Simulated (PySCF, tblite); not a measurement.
# CH₁₄GeOSi₄: geometry, infrared bands and NMR shifts

Wanted: the infrared bands and NMR shifts of CH₁₄GeOSi₄ (`[SiH3]C[Si@H]([O][GeH3])[SiH2][SiH3]`), by calculation.

The runs use tblite 0.8.0 and PySCF 2.14.0, with density-fitted response routines of our own; the level of theory stands in each step. All values are computed, except where a source is named. Atoms are numbered from 0 throughout.

### Step 1. The starting structure

21 atoms, charge 0, multiplicity 1; geometry from: force field or distance geometry start.

Bonds of the start (Å): Si0–C1 1.86, C1–Si2 1.89, Si2–O3 1.72, O3–Ge4 1.79, Si2–Si5 2.22, Si5–Si6 2.24, Si0–H7 1.47, Si0–H8 1.47, Si0–H9 1.47, C1–H10 1.11, C1–H11 1.10, Si2–H12 1.46, Ge4–H13 1.56, Ge4–H14 1.56, Ge4–H15 1.55, Si5–H16 1.47, Si5–H17 1.48, Si6–H18 1.48, Si6–H19 1.46, Si6–H20 1.46.

### Step 2. Geometry optimisation with GFN2-xTB

The job: settings as JSON, then the geometry in Å.

```
{"job": {"kind": "relax", "xc": "GFN2-xTB", "basis": "xTB"}, "charge": 0, "multiplicity": 1}
Si    -1.070500     2.108800    -0.341500
C     -0.335000     0.629100    -1.198300
Si    -0.114200    -0.791800     0.028100
O     -1.605200    -1.107300     0.831700
Ge    -2.620700    -2.032500    -0.311300
Si     1.423600    -0.262000     1.539500
Si     3.265200     0.449900     0.486100
H     -1.261400     3.191700    -1.320800
H     -2.375300     1.740400     0.238200
H     -0.183100     2.579600     0.727200
H      0.657000     0.897000    -1.607800
H     -0.998400     0.302400    -2.014900
H      0.355300    -1.974900    -0.687200
H     -1.868500    -3.298200    -0.815000
H     -3.007000    -1.122200    -1.519000
H     -3.924500    -2.474500     0.406300
H      0.921700     0.815200     2.412100
H      1.742700    -1.450800     2.354500
H      4.301700     0.775500     1.485100
H      2.942600     1.647300    -0.290000
H      3.745000    -0.605800    -0.403600
```

Run with:

```bash
$ OMP_NUM_THREADS=1 python probes_run.py task.json out
```

One launch serves the whole session: the jobs run in the order shown.

What it wrote:

```text
step      E/eV     max force
  0    -604.15692    1.978
  1    -604.30387    1.375
  2    -604.40561    0.939
  3    -604.45584    0.901
  4    -604.52970    0.481
  5    -604.54458    0.414
  6    -604.59367    0.389
  7    -604.61399    0.405
  8    -604.63779    0.286
  9    -604.64730    0.303
 10    -604.65800    0.303
 11    -604.66992    0.392
 12    -604.68338    0.385
 13    -604.69276    0.225
 14    -604.69829    0.186
 15    -604.70335    0.201
 16    -604.71110    0.298
 17    -604.72087    0.335
 18    -604.72927    0.225
 19    -604.73443    0.144
 20    -604.73855    0.178
 21    -604.74380    0.248
 22    -604.75027    0.261
 23    -604.75623    0.190
 24    -604.76052    0.126
 25    -604.76355    0.131
 26    -604.76629    0.143
 27    -604.76940    0.134
 28    -604.77239    0.137
 29    -604.77479    0.105
 30    -604.77690    0.118
 31    -604.77922    0.145
 32    -604.78178    0.186
 33    -604.78439    0.156
 34    -604.78685    0.104
 35    -604.78923    0.143
 36    -604.79191    0.147
 37    -604.79499    0.191
 38    -604.79786    0.159
 39    -604.80023    0.109
 40    -604.80252    0.130
 41    -604.80514    0.141
 42    -604.80833    0.168
 43    -604.81144    0.169
 44    -604.81423    0.173
 45    -604.81669    0.124
 46    -604.82005    0.113
 47    -604.82189    0.124
 48    -604.82443    0.120
 49    -604.82678    0.125
 50    -604.83037    0.191
 51    -604.83485    0.218
 52    -604.83929    0.170
 53    -604.84145    0.166
 54    -604.84433    0.162
 55    -604.84643    0.138
 56    -604.85160    0.147
 57    -604.85414    0.152
 58    -604.85653    0.083
 59    -604.85755    0.065
 60    -604.85861    0.065
 61    -604.85979    0.110
 62    -604.86113    0.125
 63    -604.86261    0.112
 64    -604.86400    0.064
 65    -604.86472    0.062
 66    -604.86538    0.066
 67    -604.86584    0.040
 68    -604.86633    0.041
 69    -604.86700    0.059
 70    -604.86779    0.071
 71    -604.86851    0.059
 72    -604.86902    0.050
 73    -604.86944    0.053
 74    -604.86987    0.068
 75    -604.87026    0.059
 76    -604.87057    0.051
 77    -604.87083    0.047
 78    -604.87112    0.039
 79    -604.87149    0.052
 80    -604.87182    0.048
 81    -604.87215    0.043
 82    -604.87246    0.044
 83    -604.87277    0.038
 84    -604.87304    0.038
 85    -604.87332    0.042
 86    -604.87367    0.044
 87    -604.87416    0.050
 88    -604.87473    0.049
 89    -604.87517    0.045
 90    -604.87547    0.038
 91    -604.87570    0.037
 92    -604.87609    0.038
 93    -604.87661    0.047
 94    -604.87763    0.070
 95    -604.87885    0.076
 96    -604.88006    0.056
 97    -604.88085    0.051
 98    -604.88130    0.056
 99    -604.88165    0.052
100    -604.88219    0.058
101    -604.88311    0.067
102    -604.88476    0.071
103    -604.88603    0.073
104    -604.88732    0.060
105    -604.88837    0.059
106    -604.88920    0.057
107    -604.88980    0.071
108    -604.89050    0.067
109    -604.89138    0.052
110    -604.89309    0.097
111    -604.89473    0.126
112    -604.89676    0.108
113    -604.89824    0.058
114    -604.89902    0.056
115    -604.89960    0.065
116    -604.90039    0.058
117    -604.90219    0.060
118    -604.90406    0.073
119    -604.90592    0.088
120    -604.90725    0.074
121    -604.90812    0.059
122    -604.90887    0.054
123    -604.90982    0.064
124    -604.91099    0.075
125    -604.91213    0.079
126    -604.91296    0.067
127    -604.91343    0.040
128    -604.91373    0.036
129    -604.91399    0.048
130    -604.91428    0.050
131    -604.91463    0.044
132    -604.91505    0.048
133    -604.91532    0.048
134    -604.91568    0.044
135    -604.91593    0.037
136    -604.91610    0.027
137    -604.91622    0.028
138    -604.91637    0.038
139    -604.91657    0.042
140    -604.91677    0.042
141    -604.91691    0.030
142    -604.91698    0.018
143    -604.91704    0.017
144    -604.91713    0.029
145    -604.91725    0.034
146    -604.91739    0.027
147    -604.91754    0.028
148    -604.91771    0.025
149    -604.91789    0.036
150    -604.91804    0.034
151    -604.91814    0.024
152    -604.91823    0.024
153    -604.91834    0.033
154    -604.91851    0.043
155    -604.91872    0.036
156    -604.91892    0.031
157    -604.91911    0.037
158    -604.91933    0.043
159    -604.91961    0.051
160    -604.91997    0.041
161    -604.92035    0.037
162    -604.92069    0.042
163    -604.92103    0.047
164    -604.92140    0.046
165    -604.92180    0.042
166    -604.92221    0.043
167    -604.92257    0.055
168    -604.92301    0.078
169    -604.92349    0.067
170    -604.92447    0.052
171    -604.92487    0.051
172    -604.92532    0.050
173    -604.92548    0.035
174    -604.92562    0.022
175    -604.92571    0.019
176    -604.92580    0.024
177    -604.92591    0.025
178    -604.92600    0.020
179    -604.92607    0.016
180    -604.92613    0.016
181    -604.92618    0.015
182    -604.92623    0.014
183    -604.92627    0.018
184    -604.92632    0.017
185    -604.92638    0.017
186    -604.92643    0.016
187    -604.92648    0.018
188    -604.92654    0.023
189    -604.92660    0.023
190    -604.92669    0.027
191    -604.92678    0.027
192    -604.92686    0.018
193    -604.92693    0.021
194    -604.92701    0.022
195    -604.92712    0.027
196    -604.92725    0.032
197    -604.92743    0.033
198    -604.92767    0.046
199    -604.92797    0.052
200    -604.92830    0.044
201    -604.92862    0.043
202    -604.92887    0.041
203    -604.92904    0.050
204    -604.92929    0.036
205    -604.92952    0.033
206    -604.92969    0.027
207    -604.92983    0.035
208    -604.92998    0.031
209    -604.93014    0.040
210    -604.93030    0.038
211    -604.93046    0.026
212    -604.93059    0.028
213    -604.93070    0.031
214    -604.93080    0.023
215    -604.93096    0.018
216    -604.93107    0.020
217    -604.93120    0.018
218    -604.93127    0.015
219    -604.93133    0.014
220    -604.93139    0.017
221    -604.93145    0.016
222    -604.93151    0.014
223    -604.93155    0.015
224    -604.93158    0.015
225    -604.93160    0.013
226    -604.93162    0.011
227    -604.93164    0.011
228    -604.93166    0.009
```

Hardware: 1 thread of Arm Neoverse N1, shared host.

Step by step: (not every step is listed)

| step | energy from step 0 (eV) | largest force (eV/Å) |
| --- | --- | --- |
| 0 | 0.0000 | 1.9776 |
| 1 | -0.1469 | 1.3751 |
| 2 | -0.2487 | 0.9388 |
| 3 | -0.2989 | 0.9015 |
| 4 | -0.3728 | 0.4810 |
| 5 | -0.3877 | 0.4142 |
| 6 | -0.4367 | 0.3887 |
| 7 | -0.4571 | 0.4050 |
| 8 | -0.4809 | 0.2856 |
| 29 | -0.6179 | 0.1054 |
| 50 | -0.6735 | 0.1909 |
| 71 | -0.7116 | 0.0586 |
| 92 | -0.7192 | 0.0379 |
| 113 | -0.7413 | 0.0585 |
| 134 | -0.7588 | 0.0441 |
| 155 | -0.7618 | 0.0362 |
| 176 | -0.7689 | 0.0241 |
| 197 | -0.7705 | 0.0333 |
| 218 | -0.7744 | 0.0150 |
| 223 | -0.7746 | 0.0150 |
| 224 | -0.7747 | 0.0154 |
| 225 | -0.7747 | 0.0127 |
| 226 | -0.7747 | 0.0107 |
| 227 | -0.7747 | 0.0107 |
| 228 | -0.7747 | 0.0094 |

Distances of close pairs at the start and the end, largest changes first:

| bond | before (Å) | after (Å) | change (Å) |
| --- | --- | --- | --- |
| Si2–Ge4 | 2.817 | 3.218 | +0.401 |
| Si2–Si5 | 2.220 | 2.314 | +0.094 |
| Si2–O3 | 1.723 | 1.634 | -0.089 |
| Si5–Si6 | 2.238 | 2.313 | +0.076 |
| Ge4–H14 | 1.561 | 1.500 | -0.061 |
| O3–Ge4 | 1.787 | 1.727 | -0.060 |
| Ge4–H13 | 1.556 | 1.498 | -0.058 |
| Ge4–H15 | 1.552 | 1.500 | -0.052 |

The next job starts from the end point, and lists it.

### Step 3. Infrared spectrum with GFN2-xTB

The job: settings as JSON, then the geometry in Å.

```
{"job": {"kind": "ir", "xc": "GFN2-xTB", "basis": "xTB"}, "charge": 0, "multiplicity": 1}
Si    -1.046676     1.925055    -0.670568
C     -0.084808     0.645250    -1.687016
Si     0.160695    -1.059907    -0.862513
O     -1.292600    -1.729105    -0.530789
Ge    -2.744581    -1.630617     0.398277
Si     1.398492    -0.895149     1.085846
Si     3.029483     0.745441     1.110242
H     -1.243905     3.140899    -1.468368
H     -2.365449     1.396171    -0.287813
H     -0.294934     2.261073     0.545809
H      0.897604     1.049279    -1.935305
H     -0.602815     0.502438    -2.636822
H      0.638561    -2.009461    -1.881005
H     -3.062586    -3.058197     0.723702
H     -3.786457    -1.009173    -0.483453
H     -2.477098    -0.807157     1.623704
H      0.508906    -0.706162     2.253525
H      2.035644    -2.191007     1.395520
H      3.661668     0.947819     2.415935
H      2.534842     2.064998     0.702269
H      4.127093     0.434455     0.188352
```

What it wrote:

```text
mode    cm-1     km/mol
  1     -25.6      0.04
  2      15.4      0.19
  3      39.4      0.19
  4      55.8      0.45
  5      66.6      0.55
  6      75.1      1.77
  7     100.2      1.08
  8     122.7      1.41
  9     137.6      0.23
 10     168.9      1.82
 11     177.5      9.81
 12     260.1     29.64
 13     332.8     15.33
 14     370.3     12.41
 15     417.8     39.70
 16     437.8     16.07
 17     442.4     14.34
 18     489.0     24.40
 19     491.6     28.70
 20     519.2     25.92
 21     558.0     28.28
 22     573.5    140.11
 23     575.6    171.89
 24     588.1     97.10
 25     622.9    582.04
 26     662.1     16.85
 27     709.9    213.72
 28     727.1    267.00
 29     748.5    177.39
 30     781.6     36.72
 31     789.5    826.86
 32     796.0    253.28
 33     800.2    101.57
 34     803.7    305.70
 35     813.2    155.50
 36     813.6    154.97
 37     824.5    120.11
 38     832.6    197.97
 39     842.4    148.02
 40     932.7    366.22
 41    1016.6      1.36
 42    1129.8     73.40
 43    1453.4      1.06
 44    1930.9     54.32
 45    2008.3    469.40
 46    2022.1    480.43
 47    2093.9    208.64
 48    2125.6    222.40
 49    2148.6    421.49
 50    2180.6    383.82
 51    2209.0    518.21
 52    2221.6    227.67
 53    2222.4    381.97
 54    2231.6    318.47
 55    2239.7    203.49
 56    2960.8     51.10
 57    2971.0     20.17
```

Which atoms move in the most intense modes:

| cm⁻¹ | km/mol | atoms |
| --- | --- | --- |
| 623 | 582.0 | H17 29 %, H16 25 %, H12 13 % |
| 790 | 826.9 | H18 21 %, H20 20 %, H19 19 % |
| 2008 | 469.4 | H14 52 %, H15 45 % |
| 2022 | 480.4 | H13 75 %, H14 13 % |
| 2149 | 421.5 | H12 92 % |
| 2181 | 383.8 | H8 94 % |
| 2209 | 518.2 | H9 51 %, H19 36 % |
| 2222 | 382.0 | H9 43 %, H19 31 %, H20 21 % |

### Step 4. Shielding tensors: PBE0/pcSseg-1

Same as in step 3 but for these lines:

```diff
@@ -1,2 +1,2 @@
-{"job": {"kind": "ir", "xc": "GFN2-xTB", "basis": "xTB"}, "charge": 0, "multiplicity": 1}
+{"job": {"kind": "nmr", "xc": "PBE0", "basis": "pcSseg-1"}, "charge": 0, "multiplicity": 1}
 Si    -1.046676     1.925055    -0.670568
```

Method: GIAO PBE0/pcSseg-1 NMR shielding, non-relativistic, gas phase.

What it wrote:

```text
coarse grid: 78032 points
cycle   1  E = -3355.4318316324  dE = -4.365e-01  |g| = 1.193e+00  |ddm| = 4.172e+00
cycle   2  E = -3355.0620077297  dE =  3.698e-01  |g| = 1.783e+00  |ddm| = 2.338e+00
cycle   3  E = -3355.5825803186  dE = -5.206e-01  |g| = 3.377e-01  |ddm| = 1.954e+00
cycle   4  E = -3355.6022119942  dE = -1.963e-02  |g| = 7.971e-02  |ddm| = 3.130e-01
cycle   5  E = -3355.6029745969  dE = -7.626e-04  |g| = 1.583e-02  |ddm| = 6.912e-02
cycle   6  E = -3355.6030388518  dE = -6.425e-05  |g| = 6.068e-03  |ddm| = 2.547e-02
cycle   7  E = -3355.6030470231  dE = -8.171e-06  |g| = 9.185e-04  |ddm| = 5.933e-03
final grid: 158368 points
cycle   8  E = -3355.6030027071  dE = -1.497e-07  |g| = 9.188e-04  |ddm| = 2.929e-03
cycle   9  E = -3355.6030026557  dE =  5.142e-08  |g| = 1.050e-03  |ddm| = 1.627e-03
cycle  10  E = -3355.6030028772  dE = -2.215e-07  |g| = 9.483e-05  |ddm| = 8.691e-04
cycle  11  E = -3355.6030028797  dE = -2.446e-09  |g| = 1.893e-05  |ddm| = 1.420e-04
cycle  12  E = -3355.6030028797  dE = -6.548e-11  |g| = 6.341e-06  |ddm| = 2.068e-05
converged SCF energy = -3355.6030028797

GIAO shielding tensors (ppm)
atom      isotropic    diamagn.    paramagn.     s11        s22        s33       span
  0 Si     426.691     881.817    -455.126    406.265    408.424    465.383     59.117
  1 C      186.901     261.405     -74.505    167.336    192.621    200.745     33.408
  2 Si     349.118     880.699    -531.581    293.321    340.747    413.285    119.964
  3 O      333.621     404.821     -71.200    228.055    376.818    395.990    167.935
  4 Ge    1411.479    2757.152   -1345.673   1290.483   1335.607   1608.346    317.863
  5 Si     489.089     883.300    -394.211    477.321    485.536    504.409     27.088
  6 Si     468.283     880.577    -412.295    453.796    467.229    483.824     30.029
  7 H       27.530      29.706      -2.177     23.945     24.736     33.908      9.963
  8 H       27.587      31.874      -4.287     23.057     28.072     31.631      8.574
  9 H       27.644      31.687      -4.043     24.002     27.448     31.482      7.480
 10 H       32.186      33.715      -1.529     27.901     29.152     39.504     11.603
 11 H       31.071      31.863      -0.792     26.672     27.969     38.571     11.898
 12 H       25.661      30.071      -4.410     22.110     24.090     30.784      8.674
 13 H       26.758      28.378      -1.620     19.472     22.192     38.611     19.139
 14 H       26.693      29.332      -2.639     19.792     22.922     37.366     17.574
 15 H       26.644      30.516      -3.872     19.829     24.284     35.820     15.991
 16 H       28.152      31.735      -3.583     24.325     27.339     32.790      8.465
 17 H       28.405      30.301      -1.895     24.281     26.239     34.696     10.416
 18 H       28.191      28.778      -0.587     24.550     25.406     34.618     10.068
 19 H       28.317      30.213      -1.896     24.132     28.038     32.781      8.650
 20 H       28.395      29.302      -0.908     25.039     25.925     34.220      9.180
```

Wall time 2 min (1 thread of Arm Neoverse N1, shared host); peak memory 1.2 GiB.

The references, computed at this level on geometries of the same kind, shield at (ppm): 1H TMS 31.72, 13C TMS 186.9, 29Si TMS 349.2, 17O H2O 336.1, 73Ge GeMe4 1331. Their shielding less the atom's gives the shift. The references are single molecules in the gas phase, so shifts against H2O, NH3, PH3, H3PO4 or CFCl3 are not on the usual liquid scales and can be off by tens of ppm. Atoms listed in one row are averaged.

| atoms | environment | σ (ppm) | δ (ppm) |
| --- | --- | --- | --- |
| C1 | sp3 CH2 bonded to 2 Si | 186.9 | 0.0 |
| H12 | hydrogen on a silicon bonded to C, O, Si | 25.66 | 6.06 |
| H13, H14, H15 | hydrogen on a germanium bonded to O | 26.70 | 5.02 |
| H7, H8, H9 | hydrogen on a silicon bonded to C | 27.59 | 4.13 |
| H16 | hydrogen on a silicon bonded to 2 Si | 28.15 | 3.57 |
| H18, H19, H20 | hydrogen on a silicon bonded to Si | 28.30 | 3.42 |
| H17 | hydrogen on a silicon bonded to 2 Si | 28.41 | 3.31 |
| H11 | hydrogen on an sp3 CH2 bonded to 2 Si | 31.07 | 0.65 |
| H10 | hydrogen on an sp3 CH2 bonded to 2 Si | 32.19 | -0.47 |
| Si2 | silicon bonded to C, O, Si, H | 349.1 | 0.0 |
| Si0 | silicon bonded to C, 3 H | 426.7 | -77.5 |
| Si6 | silicon bonded to Si, 3 H | 468.3 | -119.1 |
| Si5 | silicon bonded to 2 Si, 2 H | 489.1 | -139.9 |
| O3 | oxygen bonded to Ge, Si | 333.6 | 2.5 |
| Ge4 | germanium bonded to O, 3 H | 1411 | -81 |

The run also stored atomic charges by several schemes (e):

| atoms | Mulliken | IAO | Hirshfeld | ESP fit |
| --- | --- | --- | --- | --- |
| Si0 | 0.48 | 0.60 | 0.31 | 0.46 |
| C1 | -0.87 | -0.84 | -0.25 | -0.47 |
| Si2 | 0.82 | 0.90 | 0.33 | 0.50 |
| O3 | -0.84 | -0.86 | -0.32 | -0.42 |
| Ge4 | 0.54 | 0.75 | 0.40 | 0.43 |
| Si5 | -0.11 | 0.07 | 0.13 | 0.04 |
| Si6 | 0.20 | 0.29 | 0.21 | 0.24 |

Mayer bond orders: Si0–C1 0.93, C1–Si2 0.87, Si2–O3 0.93, O3–Ge4 0.76, Si2–Si5 0.88, Si5–Si6 0.90.

### Step 5. What came out

| quantity | value |
| --- | --- |
| strongest single infrared mode (GFN2-xTB) | 790 cm⁻¹, 827 km/mol |
| zero-point energy (GFN2-xTB) | 78.2 kcal/mol |
| 13C shifts against TMS (PBE0/pcSseg-1) | 0.0 ppm |
| 1H shifts against TMS (PBE0/pcSseg-1, means over atoms taken as alike) | 6.06, 5.02, 4.13, 3.57, 3.42, 3.31, 0.65, -0.47 ppm |
| 29Si shifts against TMS (PBE0/pcSseg-1) | 0.0, -77.5, -119.1, -139.9 ppm |
| 17O shifts against H2O (PBE0/pcSseg-1) | 2.5 ppm |
| 73Ge shifts against GeMe4 (PBE0/pcSseg-1) | -81 ppm |

**Reading.** Relaxing lowered the energy by 0.775 eV in 228 steps; the close pair that moved most is Si2–Ge4, from 2.817 to 3.218 Å. The lowest mode is imaginary (26i cm⁻¹), so the xTB geometry is not a minimum. The strongest single mode, at 790 cm⁻¹, has its largest shares on H18, H20 and H19 (the list is cut at 3 atoms). GFN2-xTB is a fitted tight-binding method: band positions and strengths are rough. Its intensities can rank the bands wrongly. At PBE0/pcSseg-1: The largest span, 318 ppm, is at Ge4, where the paramagnetic term is -1346 ppm. Spin-orbit coupling is left out, which matters for shieldings and couplings at and beside the heavy atoms.
